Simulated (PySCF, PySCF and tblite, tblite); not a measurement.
# C8H16O: telling isomers apart by computed NMR, part 2 of 4

PySCF and tblite. Atoms count from 0. The steps go on from the part before.

### Step 6. The ensemble, isomer A: properties at PBE0/6-31G*

What the job is given:

```
{"job": {"study": "conf", "smiles": "CO/C(C)=C(/C)C(C)C", "search": {"seed": 7378, "n_embed": 90, "ff_keep": 18, "window": 2.5, "nmax": 6, "temps": [250, 298.15, 350], "t_ref": 298.15, "order": 0.0005}, "level": {"nmr": {"xc": "PBE0", "basis": "6-31G*"}}, "kind": "conf"}, "charge": 0, "multiplicity": 1}
C     -1.904922     2.060305     1.004102
O     -1.391440     1.400502    -0.129849
C     -1.177842     0.037389     0.024603
C     -2.391160    -0.801330     0.327578
C      0.043118    -0.474674    -0.146371
C      0.264915    -1.957812    -0.056541
C      1.226896     0.407142    -0.465525
C      1.820468     0.053650    -1.830382
C      2.294594     0.326952     0.628543
H     -2.017604     3.105539     0.720349
H     -2.879052     1.664974     1.310008
H     -1.211555     1.986848     1.850222
H     -2.406704    -1.113401     1.372599
H     -2.393073    -1.695293    -0.291416
H     -3.296269    -0.236750     0.116616
H     -0.142271    -2.355574     0.871773
H     -0.226387    -2.472243    -0.882954
H      1.323092    -2.194435    -0.093979
H      0.861273     1.436736    -0.512452
H      2.627507     0.740469    -2.076356
H      1.056637     0.126942    -2.600743
H      2.220506    -0.957595    -1.834628
H      1.861930     0.558097     1.599575
H      2.737835    -0.664922     0.677980
H      3.088572     1.042627     0.426384
```

Output:

```text
conformer  sym    E(xTB)   E(DFT)   G(298.15 K)  weight  dipole/D
    1     C1      0.000    0.000    0.000   0.8548    1.350
    2     C1      1.096    0.901    1.050   0.1452    1.522

mean shielding (ppm) by class
class atoms           250 K   298.15 K      350 K
  0 C  0            141.629    141.682     141.73
  1 O  1            255.493    255.423    255.361
  2 C  2             55.716     55.735     55.753
  3 C  3            179.993    180.013    180.031
  4 C  4             75.263     75.332     75.394
  5 C  5              182.0    181.744    181.514
  6 C  6            166.724    166.456    166.214
  7 C  7,8          174.727    174.755    174.781
  8 H  9,10,11       28.797     28.795     28.794
  9 H  12,13,14      30.709     30.708     30.706
 10 H  15,16,17      30.919     30.913     30.908
 11 H  18            28.903     28.956     29.004
 12 H  19,20,21      31.382     31.372     31.362
```

Run time: 2.9 min. Hardware: 1 thread of Intel Xeon at 2.50GHz, shared host. This counts the runs that the step sums up.

The search (ETKDG and KDG, MMFF94s, GFN2-xTB) embedded 90 structures, kept 2 distinct ones after the force field and 2 after xTB; 2 were carried on (window 2.5 kcal/mol at the search's own energies). Energies: PBE0/6-31G* with D3(BJ).

The conformers at 298 K:

```
no.  group  mirror pair  ΔE xTB  ΔE DFT    ΔG  weight (%)  μ (D)  C0–O1–C2–C3 (°)  C5–C4–C6–C7 (°)     A, B, C (GHz)
  1     C1          yes    0.00    0.00  0.00        85.5   1.35               62               61  2.15, 1.12, 0.91
  2     C1          yes    1.10    0.90  1.05        14.5   1.52              -48             -117  1.86, 1.38, 0.99
```

Energies in kcal/mol. ΔG holds xTB vibrations and rotation, symmetry numbers and mirror pairs.

Weights (%) by temperature:

```csv
no.,250 K,298 K,350 K
1,88.8,85.5,82.5
2,11.2,14.5,17.5
```

Other ways of weighting, at the same temperature:

```
                      scheme    1   2  mean μ (D)
             DFT free energy   85  15        1.38
DFT energy, symmetry counted   82  18        1.38
            DFT energy alone   82  18        1.38
xTB energy, symmetry counted   86  14        1.37
             xTB free energy   89  11        1.37
       lowest conformer only  100   0        1.35
               equal weights   50  50        1.44
```

Shifts against references run at the same level ($^{1}$H TMS 32.41, $^{13}$C TMS 196.4, $^{17}$O H2O 326.0 ppm of shielding), by class of atoms, at 298 K:

| atoms | environment | no. 1 | no. 2 | average |
| --- | --- | --- | --- | --- |
| C2 | alkene carbon bearing oxygen | 140.7 | 140.1 | 140.7 |
| C4 | β carbon of an enol-ether or enamine type C=C | 121.4 | 119.3 | 121.1 |
| C0 | methyl carbon bonded to O | 54.9 | 53.3 | 54.7 |
| C6 | allylic sp3 CH | 28.8 | 36.9 | 29.9 |
| C7, C8 | methyl carbon | 21.8 | 20.9 | 21.6 |
| C3 | allylic methyl carbon | 16.5 | 15.9 | 16.4 |
| C5 | allylic methyl carbon | 13.5 | 21.3 | 14.6 |
| H9, H10, H11 | hydrogen on a methyl carbon bonded to O | 3.61 | 3.65 | 3.62 |
| H18 | hydrogen on an allylic sp3 CH | 3.69 | 2.07 | 3.46 |
| H12, H13, H14 | hydrogen on an allylic methyl carbon | 1.70 | 1.74 | 1.70 |
| H15, H16, H17 | hydrogen on an allylic methyl carbon | 1.47 | 1.65 | 1.50 |
| H19, H20, H21 and 3 more | hydrogen on a methyl carbon | 0.99 | 1.31 | 1.04 |
| O1 | ether oxygen | 70.2 | 72.3 | 70.5 |

Effective distances for nuclear Overhauser effects, ⟨r⁻⁶⟩^(−1/6) over all pairs of two classes (Å): H18···H19 2.58; H12···H15 2.94; H9···H12 3.02; H15···H19 3.14; H15···H18 3.34; H9···H18 3.58; H9···H19 4.59.

### Step 7. GFN2-xTB relaxation, isomer B, conformer 1

What the job is given:

```
{"job": {"xc": "GFN2-xTB", "basis": "xTB", "kind": "relax"}, "charge": 0, "multiplicity": 1}
C      3.217700     0.484900    -0.016800
O      2.116000     0.572400    -0.944700
C      1.065000    -0.225700    -0.523100
C      1.282700    -1.695200    -0.679700
C     -0.109500     0.353200    -0.142600
C     -0.271700     1.859100    -0.153400
C     -1.327300    -0.444300     0.299600
C     -2.400000    -0.476500    -0.778200
C     -1.908300     0.053800     1.628000
H      2.880500     0.730600     1.006100
H      3.957600     1.220600    -0.321500
H      3.670300    -0.506100    -0.039300
H      0.373400    -2.233100    -0.968400
H      1.648600    -2.127600     0.268000
H      2.029300    -1.892200    -1.443900
H     -1.167000     2.154600    -0.691300
H      0.574300     2.384200    -0.616900
H     -0.349600     2.231000     0.873600
H     -1.032100    -1.482100     0.500400
H     -3.223000    -1.140500    -0.480100
H     -2.004300    -0.852300    -1.723400
H     -2.831900     0.513700    -0.966700
H     -2.688300    -0.616100     1.995500
H     -2.373200     1.041600     1.522300
H     -1.140000     0.116400     2.405600
```

Output:

```text
step      E/eV     max force
  0    -798.12753    2.035
  1    -798.18765    1.275
  2    -798.20718    0.278
  3    -798.21570    0.256
  4    -798.22722    0.248
  5    -798.23225    0.251
  6    -798.23764    0.236
  7    -798.24009    0.156
  8    -798.24172    0.106
  9    -798.24267    0.076
 10    -798.24345    0.077
 11    -798.24408    0.066
 12    -798.24470    0.078
 13    -798.24525    0.080
 14    -798.24573    0.057
 15    -798.24613    0.049
 16    -798.24649    0.048
 17    -798.24681    0.042
 18    -798.24708    0.039
 19    -798.24708    0.039
 20    -798.24720    0.029
 21    -798.24753    0.036
 22    -798.24764    0.041
 23    -798.24790    0.067
 24    -798.24827    0.060
 25    -798.24851    0.037
 26    -798.24881    0.047
 27    -798.24914    0.073
 28    -798.24953    0.076
 29    -798.24995    0.059
 30    -798.25041    0.060
 31    -798.25096    0.094
 32    -798.25162    0.112
 33    -798.25231    0.087
 34    -798.25294    0.056
 35    -798.25354    0.057
 36    -798.25423    0.110
 37    -798.25515    0.137
 38    -798.25625    0.112
 39    -798.25710    0.049
 40    -798.25748    0.034
 41    -798.25768    0.033
 42    -798.25784    0.032
 43    -798.25799    0.026
 44    -798.25812    0.025
 45    -798.25826    0.027
 46    -798.25844    0.035
 47    -798.25863    0.034
 48    -798.25881    0.029
 49    -798.25894    0.024
 50    -798.25906    0.022
 51    -798.25917    0.023
 52    -798.25928    0.023
 53    -798.25938    0.022
 54    -798.25948    0.024
 55    -798.25959    0.022
 56    -798.25968    0.020
 57    -798.25974    0.019
 58    -798.25979    0.018
 59    -798.25984    0.015
 60    -798.25989    0.017
 61    -798.25994    0.013
 62    -798.25997    0.012
 63    -798.25999    0.013
 64    -798.26001    0.011
 65    -798.26004    0.011
 66    -798.26006    0.011
 67    -798.26009    0.014
 68    -798.26013    0.016
 69    -798.26019    0.017
 70    -798.26024    0.016
 71    -798.26029    0.015
 72    -798.26034    0.016
 73    -798.26038    0.016
 74    -798.26043    0.016
 75    -798.26048    0.012
 76    -798.26052    0.013
 77    -798.26054    0.012
 78    -798.26057    0.010
 79    -798.26058    0.009
 80    -798.26060    0.011
 81    -798.26062    0.013
 82    -798.26064    0.011
 83    -798.26067    0.011
 84    -798.26071    0.014
 85    -798.26075    0.013
 86    -798.26080    0.014
 87    -798.26084    0.014
 88    -798.26088    0.014
 89    -798.26092    0.014
 90    -798.26095    0.012
 91    -798.26098    0.013
 92    -798.26100    0.013
 93    -798.26102    0.009
 94    -798.26104    0.010
 95    -798.26105    0.006
 96    -798.26106    0.007
 97    -798.26107    0.009
 98    -798.26109    0.011
 99    -798.26111    0.014
100    -798.26115    0.012
101    -798.26117    0.010
102    -798.26119    0.011
103    -798.26121    0.013
104    -798.26125    0.014
105    -798.26128    0.012
106    -798.26129    0.008
107    -798.26131    0.008
108    -798.26132    0.009
109    -798.26134    0.011
110    -798.26135    0.009
111    -798.26137    0.007
112    -798.26138    0.008
113    -798.26140    0.013
114    -798.26143    0.013
115    -798.26145    0.011
116    -798.26147    0.008
117    -798.26148    0.008
118    -798.26149    0.007
119    -798.26149    0.006
120    -798.26150    0.005
121    -798.26150    0.004
```

Gain 0.134 eV; displacement 0.15 Å root mean square.

### Step 8. GFN2-xTB relaxation, isomer B, conformer 2

What the job is given:

```
{"job": {"xc": "GFN2-xTB", "basis": "xTB", "kind": "relax"}, "charge": 0, "multiplicity": 1}
C      3.114200     0.017500    -0.573600
O      2.218300    -0.536700     0.388000
C      0.911800    -0.492400    -0.027300
C      0.575000    -1.462300    -1.130000
C      0.021800     0.308300     0.623100
C      0.463000     1.159700     1.786200
C     -1.458400     0.496700     0.283100
C     -2.312400    -0.603100     0.914800
C     -1.775800     0.677200    -1.198100
H      4.100300     0.069600    -0.125100
H      2.796700     1.035400    -0.844300
H      3.158500    -0.613800    -1.463700
H     -0.436100    -1.879600    -1.016900
H      1.261500    -2.327800    -1.082500
H      0.679000    -0.991400    -2.101900
H      0.344900     2.223500     1.561500
H      1.514400     1.010000     2.075000
H     -0.141700     0.926200     2.670400
H     -1.775000     1.439300     0.763600
H     -2.106900    -1.586800     0.477700
H     -3.386200    -0.388500     0.766000
H     -2.144700    -0.677600     1.991000
H     -1.080500     1.393200    -1.656400
H     -2.798500     1.080600    -1.315300
H     -1.754200    -0.252900    -1.756200
```

Output:

```text
step      E/eV     max force
  0    -798.06578    1.963
  1    -798.11790    1.247
  2    -798.13570    0.281
  3    -798.14398    0.275
  4    -798.15630    0.251
  5    -798.15994    0.199
  6    -798.16386    0.184
  7    -798.16584    0.133
  8    -798.16727    0.078
  9    -798.16813    0.073
 10    -798.16895    0.090
 11    -798.16958    0.072
 12    -798.17010    0.061
 13    -798.17063    0.063
 14    -798.17136    0.077
 15    -798.17221    0.091
 16    -798.17295    0.069
 17    -798.17345    0.054
 18    -798.17381    0.044
 19    -798.17415    0.052
 20    -798.17449    0.044
 21    -798.17477    0.040
 22    -798.17477    0.040
 23    -798.17491    0.031
 24    -798.17527    0.033
 25    -798.17537    0.037
 26    -798.17560    0.054
 27    -798.17593    0.048
 28    -798.17619    0.041
 29    -798.17655    0.052
 30    -798.17689    0.055
 31    -798.17721    0.053
 32    -798.17750    0.039
 33    -798.17781    0.042
 34    -798.17811    0.045
 35    -798.17844    0.052
 36    -798.17883    0.065
 37    -798.17928    0.075
 38    -798.17973    0.063
 39    -798.18011    0.042
 40    -798.18043    0.044
 41    -798.18074    0.045
 42    -798.18107    0.045
 43    -798.18144    0.043
 44    -798.18184    0.046
 45    -798.18228    0.053
 46    -798.18270    0.044
 47    -798.18302    0.042
 48    -798.18324    0.036
 49    -798.18341    0.033
 50    -798.18358    0.033
 51    -798.18374    0.032
 52    -798.18387    0.019
 53    -798.18396    0.017
 54    -798.18402    0.013
 55    -798.18406    0.014
 56    -798.18409    0.012
 57    -798.18412    0.013
 58    -798.18417    0.016
 59    -798.18423    0.017
 60    -798.18430    0.020
 61    -798.18440    0.022
 62    -798.18451    0.026
 63    -798.18465    0.023
 64    -798.18479    0.022
 65    -798.18496    0.025
 66    -798.18513    0.033
 67    -798.18533    0.035
 68    -798.18551    0.026
 69    -798.18565    0.024
 70    -798.18576    0.023
 71    -798.18585    0.022
 72    -798.18595    0.021
 73    -798.18606    0.019
 74    -798.18616    0.025
 75    -798.18627    0.027
 76    -798.18639    0.028
 77    -798.18651    0.022
 78    -798.18659    0.015
 79    -798.18663    0.012
 80    -798.18666    0.011
 81    -798.18669    0.013
 82    -798.18672    0.015
 83    -798.18677    0.017
 84    -798.18683    0.019
 85    -798.18691    0.021
 86    -798.18699    0.025
 87    -798.18708    0.021
 88    -798.18715    0.020
 89    -798.18723    0.017
 90    -798.18730    0.018
 91    -798.18737    0.020
 92    -798.18745    0.017
 93    -798.18752    0.018
 94    -798.18758    0.018
 95    -798.18763    0.021
 96    -798.18767    0.019
 97    -798.18773    0.020
 98    -798.18780    0.019
 99    -798.18786    0.020
100    -798.18793    0.026
101    -798.18803    0.030
102    -798.18820    0.042
103    -798.18841    0.041
104    -798.18865    0.042
105    -798.18886    0.044
106    -798.18913    0.047
107    -798.18949    0.057
108    -798.19005    0.058
109    -798.19039    0.071
110    -798.19065    0.046
111    -798.19093    0.036
112    -798.19119    0.054
113    -798.19149    0.063
114    -798.19175    0.046
115    -798.19198    0.061
116    -798.19222    0.040
117    -798.19250    0.051
118    -798.19286    0.047
119    -798.19355    0.051
120    -798.19340    0.114
121    -798.19397    0.038
122    -798.19422    0.026
123    -798.19471    0.037
124    -798.19487    0.036
125    -798.19522    0.024
126    -798.19534    0.038
127    -798.19542    0.026
128    -798.19550    0.040
129    -798.19561    0.024
130    -798.19572    0.017
131    -798.19579    0.018
132    -798.19586    0.017
133    -798.19592    0.016
134    -798.19599    0.020
135    -798.19608    0.022
136    -798.19618    0.020
137    -798.19625    0.025
138    -798.19633    0.024
139    -798.19639    0.020
140    -798.19648    0.017
141    -798.19654    0.021
142    -798.19660    0.016
143    -798.19664    0.014
144    -798.19668    0.015
145    -798.19673    0.014
146    -798.19678    0.014
147    -798.19682    0.012
148    -798.19685    0.013
149    -798.19689    0.012
150    -798.19693    0.016
151    -798.19699    0.015
152    -798.19704    0.015
153    -798.19709    0.012
154    -798.19712    0.010
155    -798.19715    0.010
156    -798.19718    0.010
157    -798.19720    0.007
158    -798.19721    0.008
159    -798.19723    0.008
160    -798.19725    0.008
161    -798.19727    0.010
162    -798.19730    0.011
163    -798.19733    0.013
164    -798.19737    0.012
165    -798.19740    0.011
166    -798.19743    0.011
167    -798.19745    0.009
168    -798.19747    0.009
169    -798.19750    0.008
170    -798.19751    0.009
171    -798.19752    0.010
172    -798.19753    0.010
173    -798.19754    0.007
174    -798.19756    0.007
175    -798.19757    0.006
176    -798.19758    0.008
177    -798.19759    0.008
178    -798.19760    0.007
179    -798.19761    0.006
180    -798.19762    0.004
181    -798.19762    0.004
```

The energy fell by 0.132 eV, and the atoms moved 0.46 Å (root mean square).

### Step 9. GFN2-xTB relaxation, isomer B, conformer 3

What the job is given:

```
{"job": {"xc": "GFN2-xTB", "basis": "xTB", "kind": "relax"}, "charge": 0, "multiplicity": 1}
C      2.952900    -0.813100     0.328300
O      2.284300     0.116900    -0.552100
C      1.013700     0.389400    -0.094000
C      0.949200     1.488100     0.929300
C     -0.060200    -0.243900    -0.635200
C      0.125500    -1.300500    -1.714100
C     -1.531900    -0.006200    -0.308100
C     -1.970700     1.460500    -0.270100
C     -1.930200    -0.741800     0.980500
H      3.918000    -1.043800    -0.098200
H      2.375400    -1.746100     0.412400
H      3.101600    -0.378400     1.322300
H      0.212100     1.267300     1.729100
H      0.718500     2.439200     0.464300
H      1.911200     1.608400     1.444300
H     -0.381000    -0.996200    -2.620900
H     -0.293100    -2.248700    -1.372700
H      1.176200    -1.488800    -1.968300
H     -2.123100    -0.459000    -1.108500
H     -1.672600     1.969600     0.650000
H     -3.073600     1.522500    -0.320300
H     -1.578000     2.012200    -1.129000
H     -1.680600    -1.796200     0.933600
H     -3.021900    -0.666100     1.143100
H     -1.432800    -0.320800     1.863300
```

Output:

```text
step      E/eV     max force
  0    -798.03264    1.718
  1    -798.09978    0.981
  2    -798.11505    0.299
  3    -798.12344    0.226
  4    -798.13733    0.182
  5    -798.14199    0.177
  6    -798.14741    0.116
  7    -798.14937    0.080
  8    -798.15061    0.070
  9    -798.15134    0.075
 10    -798.15202    0.062
 11    -798.15259    0.058
 12    -798.15314    0.048
 13    -798.15368    0.061
 14    -798.15422    0.067
 15    -798.15472    0.051
 16    -798.15510    0.043
 17    -798.15534    0.034
 18    -798.15534    0.034
 19    -798.15543    0.026
 20    -798.15559    0.022
 21    -798.15563    0.023
 22    -798.15571    0.026
 23    -798.15578    0.023
 24    -798.15583    0.021
 25    -798.15590    0.020
 26    -798.15596    0.020
 27    -798.15603    0.020
 28    -798.15611    0.027
 29    -798.15622    0.033
 30    -798.15635    0.032
 31    -798.15648    0.026
 32    -798.15660    0.023
 33    -798.15671    0.030
 34    -798.15682    0.031
 35    -798.15694    0.030
 36    -798.15707    0.026
 37    -798.15719    0.022
 38    -798.15728    0.023
 39    -798.15734    0.017
 40    -798.15738    0.011
 41    -798.15741    0.014
 42    -798.15745    0.015
 43    -798.15748    0.013
 44    -798.15751    0.016
 45    -798.15755    0.017
 46    -798.15761    0.017
 47    -798.15768    0.021
 48    -798.15775    0.021
 49    -798.15781    0.015
 50    -798.15785    0.014
 51    -798.15788    0.013
 52    -798.15791    0.012
 53    -798.15793    0.012
 54    -798.15796    0.016
 55    -798.15799    0.015
 56    -798.15801    0.009
 57    -798.15802    0.007
 58    -798.15804    0.009
 59    -798.15805    0.012
 60    -798.15807    0.011
 61    -798.15809    0.008
 62    -798.15810    0.006
 63    -798.15811    0.008
 64    -798.15811    0.006
 65    -798.15812    0.006
 66    -798.15812    0.006
 67    -798.15813    0.005
 68    -798.15813    0.006
 69    -798.15814    0.005
 70    -798.15814    0.004
 71    -798.15814    0.004
```

Gain 0.125 eV; displacement 0.06 Å root mean square.

(Continued in part 3 of 4.)
